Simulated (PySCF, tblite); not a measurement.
# C₅H₁₀AsB: geometry, infrared bands and NMR shifts

Aim: predict the infrared bands and NMR shifts of C₅H₁₀AsB (`C=C1[BH2-][AsH2+]CC=C1`).

The runs use tblite 0.8.0 and PySCF 2.14.0, with density-fitted response routines of our own; the level of theory stands in each step. All values are computed, except where a source is named. Atoms are numbered from 0 throughout.

**1. Starting geometry**

17 atoms, charge 0, multiplicity 1; geometry from: force field or distance geometry start.

Bonds of the start (Å): C0–C1 1.35, C1–B2 1.59, B2–As3 2.05, As3–C4 1.95, C4–C5 1.49, C5–C6 1.35, C6–C1 1.48, C0–H7 1.08, C0–H8 1.08, B2–H9 1.19, B2–H10 1.18, As3–H11 1.56, As3–H12 1.58, C4–H13 1.10, C4–H14 1.12, C5–H15 1.09, C6–H16 1.09.

**2. Relaxing the molecule with GFN2-xTB**

Job settings and geometry (Å):

```
{"job": {"kind": "relax", "xc": "GFN2-xTB", "basis": "xTB"}, "charge": 0, "multiplicity": 1}
C      2.526100     0.264100     0.335200
C      1.189700     0.146700     0.186000
B      0.625300    -1.264000    -0.283200
As    -1.382100    -1.404300     0.113600
C     -1.722900     0.377700    -0.597700
C     -0.977200     1.410800     0.175800
C      0.329100     1.319000     0.485000
H      3.194300    -0.554600     0.133900
H      2.964800     1.199000     0.658700
H      0.776900    -1.373400    -1.457000
H      1.177900    -2.152300     0.269000
H     -2.097700    -2.281100    -0.965200
H     -1.660800    -1.147000     1.649100
H     -2.806200     0.589800    -0.560500
H     -1.403700     0.421500    -1.665600
H     -1.514000     2.299900     0.500100
H      0.773500     2.160300     1.012600
```

Launch:

```
$ OMP_NUM_THREADS=1 python probes_run.py task.json out
```

This one command runs all jobs of the session in turn.

Output:

```text
step      E/eV     max force
  0    -524.90880    1.968
  1    -525.05946    1.498
  2    -525.31101    1.273
  3    -525.46376    1.203
  4    -525.62173    1.530
  5    -525.70054    0.883
  6    -525.73796    0.488
  7    -525.76412    0.575
  8    -525.79491    0.591
  9    -525.82091    0.423
 10    -525.83560    0.315
 11    -525.84340    0.195
 12    -525.84800    0.222
 13    -525.85154    0.176
 14    -525.85475    0.120
 15    -525.85752    0.135
 16    -525.86065    0.170
 17    -525.86370    0.157
 18    -525.86577    0.097
 19    -525.86696    0.072
 20    -525.86783    0.074
 21    -525.86864    0.083
 22    -525.86936    0.070
 23    -525.86993    0.055
 24    -525.87045    0.063
 25    -525.87097    0.075
 26    -525.87136    0.054
 27    -525.87156    0.029
 28    -525.87167    0.029
 29    -525.87179    0.029
 30    -525.87196    0.037
 31    -525.87214    0.031
 32    -525.87231    0.034
 33    -525.87250    0.041
 34    -525.87277    0.044
 35    -525.87315    0.051
 36    -525.87354    0.047
 37    -525.87383    0.035
 38    -525.87405    0.038
 39    -525.87430    0.050
 40    -525.87462    0.055
 41    -525.87500    0.050
 42    -525.87539    0.056
 43    -525.87574    0.048
 44    -525.87609    0.060
 45    -525.87645    0.058
 46    -525.87679    0.043
 47    -525.87712    0.042
 48    -525.87745    0.049
 49    -525.87781    0.066
 50    -525.87817    0.065
 51    -525.87846    0.045
 52    -525.87865    0.028
 53    -525.87882    0.035
 54    -525.87904    0.045
 55    -525.87936    0.056
 56    -525.87975    0.052
 57    -525.88011    0.044
 58    -525.88040    0.046
 59    -525.88069    0.049
 60    -525.88108    0.069
 61    -525.88157    0.072
 62    -525.88205    0.052
 63    -525.88242    0.042
 64    -525.88278    0.042
 65    -525.88325    0.061
 66    -525.88383    0.068
 67    -525.88437    0.069
 68    -525.88475    0.076
 69    -525.88524    0.067
 70    -525.88584    0.063
 71    -525.88665    0.066
 72    -525.88770    0.090
 73    -525.88890    0.104
 74    -525.88929    0.171
 75    -525.89032    0.105
 76    -525.89087    0.067
 77    -525.89166    0.045
 78    -525.89202    0.047
 79    -525.89264    0.071
 80    -525.89325    0.063
 81    -525.89392    0.053
 82    -525.89439    0.041
 83    -525.89466    0.038
 84    -525.89489    0.036
 85    -525.89518    0.048
 86    -525.89551    0.056
 87    -525.89580    0.049
 88    -525.89600    0.037
 89    -525.89617    0.030
 90    -525.89631    0.023
 91    -525.89647    0.033
 92    -525.89663    0.033
 93    -525.89676    0.029
 94    -525.89685    0.028
 95    -525.89692    0.020
 96    -525.89697    0.017
 97    -525.89703    0.021
 98    -525.89709    0.026
 99    -525.89716    0.026
100    -525.89724    0.024
101    -525.89731    0.024
102    -525.89739    0.025
103    -525.89748    0.022
104    -525.89758    0.022
105    -525.89764    0.016
106    -525.89769    0.016
107    -525.89774    0.016
108    -525.89778    0.018
109    -525.89783    0.015
110    -525.89786    0.011
111    -525.89789    0.012
112    -525.89791    0.014
113    -525.89794    0.014
114    -525.89797    0.013
115    -525.89801    0.012
116    -525.89803    0.013
117    -525.89806    0.018
118    -525.89810    0.018
119    -525.89815    0.021
120    -525.89819    0.012
121    -525.89821    0.010
122    -525.89822    0.009
```

The steps of the relaxation: (not every step is listed)

```tsv
step	energy from step 0 (eV)	largest force (eV/Å)
0	0.0000	1.9680
1	-0.1507	1.4978
2	-0.4022	1.2729
3	-0.5550	1.2027
4	-0.7129	1.5302
5	-0.7917	0.8834
6	-0.8292	0.4879
7	-0.8553	0.5748
8	-0.8861	0.5907
18	-0.9570	0.0973
28	-0.9629	0.0295
38	-0.9652	0.0378
48	-0.9686	0.0491
58	-0.9716	0.0465
68	-0.9760	0.0756
78	-0.9832	0.0474
88	-0.9872	0.0368
98	-0.9883	0.0263
108	-0.9890	0.0182
117	-0.9893	0.0180
118	-0.9893	0.0185
119	-0.9893	0.0211
120	-0.9894	0.0119
121	-0.9894	0.0100
122	-0.9894	0.0094
```

Close pairs (by a distance rule), those that changed most:

```tsv
bond	before (Å)	after (Å)	change (Å)
As3–H12	1.582	1.492	-0.090
As3–H11	1.564	1.506	-0.057
B2–As3	2.051	2.099	+0.048
C1–C6	1.485	1.465	-0.020
C1–B2	1.590	1.609	+0.019
C4–H14	1.115	1.101	-0.015
C5–C6	1.346	1.333	-0.012
C0–C1	1.350	1.338	-0.012
```

The next job starts from the end point, and lists it.

**3. Vibrational analysis with GFN2-xTB**

Job settings and geometry (Å):

```
{"job": {"kind": "ir", "xc": "GFN2-xTB", "basis": "xTB"}, "charge": 0, "multiplicity": 1}
C      2.412995     0.187153     0.825028
C      1.242890     0.114120     0.180116
B      0.834000    -1.211966    -0.634761
As    -1.145950    -1.403398     0.035653
C     -1.834795     0.357346    -0.457207
C     -0.873969     1.453628    -0.098989
C      0.426044     1.330042     0.170444
H      3.082094    -0.654803     0.872518
H      2.751040     1.089540     1.316619
H      0.650589    -1.031156    -1.801605
H      1.458487    -2.181734    -0.372851
H     -2.346934    -2.222141    -0.359420
H     -1.503025    -1.404013     1.484099
H     -2.807630     0.549848     0.011115
H     -1.994935     0.356237    -1.546022
H     -1.316111     2.444497    -0.070752
H      0.958211     2.238832     0.436104
```

Output:

```text
mode    cm-1     km/mol
  1      37.4      2.16
  2     109.6      3.05
  3     176.1      2.22
  4     231.8      4.71
  5     265.4      1.74
  6     295.7      1.48
  7     400.6      1.22
  8     407.2     12.62
  9     486.8     35.74
 10     572.3     27.64
 11     599.4     30.64
 12     645.8     19.21
 13     659.6     39.22
 14     708.1     21.03
 15     747.6      0.52
 16     784.4     52.05
 17     796.8     35.03
 18     842.6     54.14
 19     887.8      6.55
 20     899.9     50.09
 21     924.7      7.51
 22     936.2    309.24
 23     939.9      8.32
 24    1004.6      7.95
 25    1007.8      9.84
 26    1105.0     12.67
 27    1171.2     11.29
 28    1176.8     30.36
 29    1220.7      2.04
 30    1287.9      0.23
 31    1360.6     11.90
 32    1418.5      1.92
 33    1421.2      2.96
 34    1624.4     11.11
 35    1675.1      7.69
 36    1861.3    751.80
 37    1975.3    575.68
 38    2391.0    132.13
 39    2510.9    140.29
 40    2845.3     39.79
 41    2897.4     35.41
 42    3002.6     15.44
 43    3020.9    101.15
 44    3047.5     70.25
 45    3119.2     37.88
```

The strongest bands and the atoms that carry them (share of the mass-weighted mode):

```tsv
cm⁻¹	km/mol	atoms
843	54.1	C4 18 %, H12 18 %, H14 14 %, H15 13 %
936	309.2	H12 28 %, H11 26 %, H10 21 %
1861	751.8	H11 98 %
1975	575.7	H12 99 %
2391	132.1	H9 93 %
2511	140.3	H10 93 %
3021	101.2	H15 64 %, H16 28 %
3048	70.2	H8 91 %
```

**4. Nuclear shieldings: PBE0/pcSseg-1**

The job, as its differences from that of step 3:

```diff
@@ -1,2 +1,2 @@
-{"job": {"kind": "ir", "xc": "GFN2-xTB", "basis": "xTB"}, "charge": 0, "multiplicity": 1}
+{"job": {"kind": "nmr", "xc": "PBE0", "basis": "pcSseg-1"}, "charge": 0, "multiplicity": 1}
 C      2.412995     0.187153     0.825028
```

Method: GIAO PBE0/pcSseg-1 NMR shielding, non-relativistic, gas phase.

Output:

```text
coarse grid: 63136 points
cycle   1  E = -2456.3073291869  dE =  5.968e-02  |g| = 8.575e-01  |ddm| = 3.894e+00
cycle   2  E = -2456.2605836536  dE =  4.675e-02  |g| = 8.536e-01  |ddm| = 1.469e+00
cycle   3  E = -2456.3919707838  dE = -1.314e-01  |g| = 1.626e-01  |ddm| = 1.036e+00
cycle   4  E = -2456.3976791267  dE = -5.708e-03  |g| = 8.044e-02  |ddm| = 2.238e-01
cycle   5  E = -2456.3991500240  dE = -1.471e-03  |g| = 1.495e-02  |ddm| = 7.530e-02
cycle   6  E = -2456.3992066076  dE = -5.658e-05  |g| = 4.755e-03  |ddm| = 1.784e-02
cycle   7  E = -2456.3992117548  dE = -5.147e-06  |g| = 1.157e-03  |ddm| = 4.637e-03
final grid: 134048 points
cycle   8  E = -2456.3992428356  dE =  5.572e-07  |g| = 1.923e-03  |ddm| = 4.086e-03
cycle   9  E = -2456.3992403694  dE =  2.466e-06  |g| = 3.561e-03  |ddm| = 5.357e-03
cycle  10  E = -2456.3992438593  dE = -3.490e-06  |g| = 2.270e-04  |ddm| = 3.489e-03
cycle  11  E = -2456.3992438730  dE = -1.371e-08  |g| = 3.387e-05  |ddm| = 2.689e-04
cycle  12  E = -2456.3992438732  dE = -1.614e-10  |g| = 8.176e-06  |ddm| = 2.975e-05
converged SCF energy = -2456.3992438732

GIAO shielding tensors (ppm)
atom      isotropic    diamagn.    paramagn.     s11        s22        s33       span
  0 C       48.778     251.413    -202.635    -56.691     64.415    138.611    195.302
  1 C       32.664     257.489    -224.825    -86.205      5.541    178.658    264.863
  2 B      124.155     184.767     -60.612    113.731    123.112    135.621     21.890
  3 As    1584.407    2877.631   -1293.224   1480.890   1587.474   1684.856    203.966
  4 C      166.695     250.395     -83.700    156.929    165.675    177.481     20.552
  5 C       61.353     255.263    -193.909    -35.711     67.480    152.291    188.001
  6 C       37.978     252.891    -214.913    -70.224     47.176    136.981    207.205
  7 H       25.865      30.268      -4.403     22.628     24.675     30.292      7.663
  8 H       25.945      30.721      -4.776     22.380     25.273     30.183      7.803
  9 H       28.667      28.060       0.607     25.674     27.294     33.034      7.361
 10 H       29.077      29.373      -0.296     25.503     28.550     33.179      7.675
 11 H       27.196      28.699      -1.503     20.155     21.778     39.654     19.498
 12 H       27.616      30.155      -2.539     21.074     22.317     39.458     18.384
 13 H       29.041      29.764      -0.723     23.206     27.241     36.676     13.469
 14 H       28.936      29.555      -0.618     24.233     26.671     35.905     11.672
 15 H       25.922      30.547      -4.625     22.373     26.977     28.416      6.043
 16 H       25.023      32.136      -7.113     23.025     23.978     28.065      5.039
```

It took 78 s on 1 thread of Arm Neoverse N1, shared host; peak memory 0.99 GiB.

Shifts follow as δ = σ(reference) − σ, with reference shieldings (ppm) from runs at the same level and on the same kind of geometry: ¹H TMS 31.72, ¹³C TMS 186.9, ¹¹B BF3·OEt2 100.1, ⁷⁵As AsH3 1989. The references are single molecules in the gas phase. Shifts against hydride references such as AlH4− lie on their own scale. Atoms listed in one row are averaged.

```tsv
atoms	environment	σ (ppm)	δ (ppm)
C1	fully substituted alkene carbon	32.7	154.3
C6	alkene CH	38.0	148.9
C0	terminal =CH2 carbon	48.8	138.1
C5	alkene CH	61.4	125.6
C4	allylic sp3 CH2 bonded to As	166.7	20.2
H16	hydrogen on an alkene CH	25.02	6.69
H7	hydrogen on a terminal =CH2 carbon	25.86	5.85
H15	hydrogen on an alkene CH	25.92	5.80
H8	hydrogen on a terminal =CH2 carbon	25.95	5.77
H11, H12	hydrogen on an arsenic bonded to C, B, in a 6-membered ring	27.41	4.31
H9, H10	hydrogen on a boron bonded to C, As, in a 6-membered ring	28.87	2.84
H13, H14	hydrogen on an allylic sp3 CH2 bonded to As	28.99	2.73
B2	boron bonded to C, As, 2 H, in a 6-membered ring	124.2	-24.1
As3	arsenic bonded to C, B, 2 H, in a 6-membered ring	1584	404
```

The run also stored atomic charges by several schemes (e):

```tsv
atoms	Mulliken	IAO	Hirshfeld	ESP fit
C0	-0.11	-0.29	-0.10	-0.59
C1	-0.42	-0.09	-0.07	0.39
B2	0.17	-0.41	-0.07	-0.25
As3	0.02	0.68	0.36	0.33
C4	-0.31	-0.45	-0.11	-0.24
C5	-0.18	-0.17	-0.06	-0.03
C6	-0.04	-0.14	-0.05	-0.46
```

Mayer bond orders: C0–C1 1.93, C1–B2 0.82, B2–As3 0.58, As3–C4 1.03, C4–C5 1.02, C5–C6 1.89, C6–C1 1.06.

Ring of atoms C1, B2, As3, C4, C5, C6: NICS(0) 0.6, NICS(1) -1.5, NICS(1)zz 4.3 ppm (means of both faces; NICS(1) differs between them: -2.8 and -0.2).

Orbitals, density, ELF and potential are computed afterwards from the orbital file.

Frontier orbitals at PBE0/pcSseg-1, with the share of their density that lies nearest to each atom:

```tsv
orbital	energy (eV)	lies on
HOMO	-6.37	C0 28 %; C5 22 %; C1 16 %
LUMO	-0.83	C0 19 %; As3 12 %; C1, C5 about 11 % each
```

ELF in a plane through or near 7 of the atoms.

Values, 10 rows by 14 columns:
```
0.00 0.00 0.00 0.00 0.00 0.00 0.00 0.00 0.00 0.00 0.00 0.00 0.00 0.00
0.00 0.00 0.00 0.00 0.00 0.04 0.02 0.00 0.00 0.00 0.00 0.00 0.00 0.00
0.00 0.00 0.00 0.00 0.55 1.00 0.91 0.10 0.31 0.56 0.95 0.27 0.00 0.00
0.00 0.00 0.14 0.24 0.03 0.96 0.83 0.76 0.36 0.84 0.99 0.83 0.00 0.00
0.00 0.01 0.91 0.99 0.44 0.54 0.79 0.64 0.20 0.48 0.09 0.01 0.00 0.00
0.00 0.00 0.11 0.61 0.48 0.30 0.78 0.06 0.61 0.32 0.68 0.25 0.00 0.00
0.00 0.00 0.40 0.91 0.24 0.36 0.85 0.85 0.36 0.47 0.78 0.45 0.00 0.00
0.00 0.00 0.00 0.01 0.09 1.00 0.91 0.25 1.00 0.79 0.00 0.00 0.00 0.00
0.00 0.00 0.00 0.00 0.00 0.24 0.04 0.05 0.93 0.50 0.00 0.00 0.00 0.00
0.00 0.00 0.00 0.00 0.00 0.00 0.00 0.00 0.00 0.00 0.00 0.00 0.00 0.00
```
The map spans 11.5 Å across and 10.3 Å up, centred on the molecule. Atoms in the plane (x, y in Å): C1 (-1.3, 0.0), C4 (1.9, -0.5), C5 (0.8, -1.5), C6 (-0.5, -1.3), H10 (-1.2, 2.3), H15 (1.1, -2.5), H16 (-1.2, -2.2).

log10 of the density (e/Å³) in the same plane.

Ten even steps from '0' (-4.0) to '9' (1.8):
```
0000000000000000000000000000
0000000000111000000000000000
0000000011222111111110000000
0000001123333322333222100000
0000011234555444444443210000
0000112235666555555554321000
0001233345666666666655421000
0012455555566667876554321000
0013456665666666776544321000
0023456777776655666654321000
0013456677777655678765431000
0012456666677766777665431000
0012345555679778766655421000
0001234445677667765443210000
0000122234666556765322100000
0000001124454445654321000000
0000000012333234443210000000
0000000000111112221000000000
0000000000000000000000000000
0000000000000000000000000000
```
The map spans 11.5 Å across and 10.3 Å up, centred on the molecule. Atoms in the plane (x, y in Å): C1 (-1.3, 0.0), C4 (1.9, -0.5), C5 (0.8, -1.5), C6 (-0.5, -1.3), H10 (-1.2, 2.3), H15 (1.1, -2.5), H16 (-1.2, -2.2).

On the surface of density 0.002 e/bohr³ the electrostatic potential runs from -1.09 V near C1 to 1.21 V near H11.

**5. Summary of results**

| quantity | value |
| --- | --- |
| strongest single infrared mode (GFN2-xTB) | 1861 cm⁻¹, 752 km/mol |
| zero-point energy (GFN2-xTB) | 79.3 kcal/mol |
| ¹³C shifts against TMS (PBE0/pcSseg-1) | 154.3, 148.9, 138.1, 125.6, 20.2 ppm |
| ¹H shifts against TMS (PBE0/pcSseg-1, means over atoms taken as alike) | 6.69, 5.85, 5.80, 5.77, 4.31, 2.84, 2.73 ppm |
| ¹¹B shifts against BF3·OEt2 (PBE0/pcSseg-1) | -24.1 ppm |
| ⁷⁵As shifts against AsH3 (PBE0/pcSseg-1) | 404 ppm |
| surface potential, least and greatest | -1.09 V and 1.21 V |

In words: Relaxing lowered the energy by 0.989 eV in 122 steps; the close pair that moved most is As3–H12, from 1.582 to 1.492 Å. All 45 modes are real, so the xTB geometry is a minimum. The strongest single mode, at 1861 cm⁻¹, moves mainly H11. GFN2-xTB is a fitted tight-binding method: band positions and strengths are rough. Its intensities can rank the bands wrongly. At PBE0/pcSseg-1: The largest span, 265 ppm, is at C1, where the paramagnetic term is -225 ppm. At PBE0/pcSseg-1, counted by nearest atom on the grid, the HOMO lies on C0 28 %; C5 22 %, the LUMO on C0 19 %; As3 12 %. Spin-orbit coupling is left out, which matters for shieldings and couplings at and beside the heavy atoms.
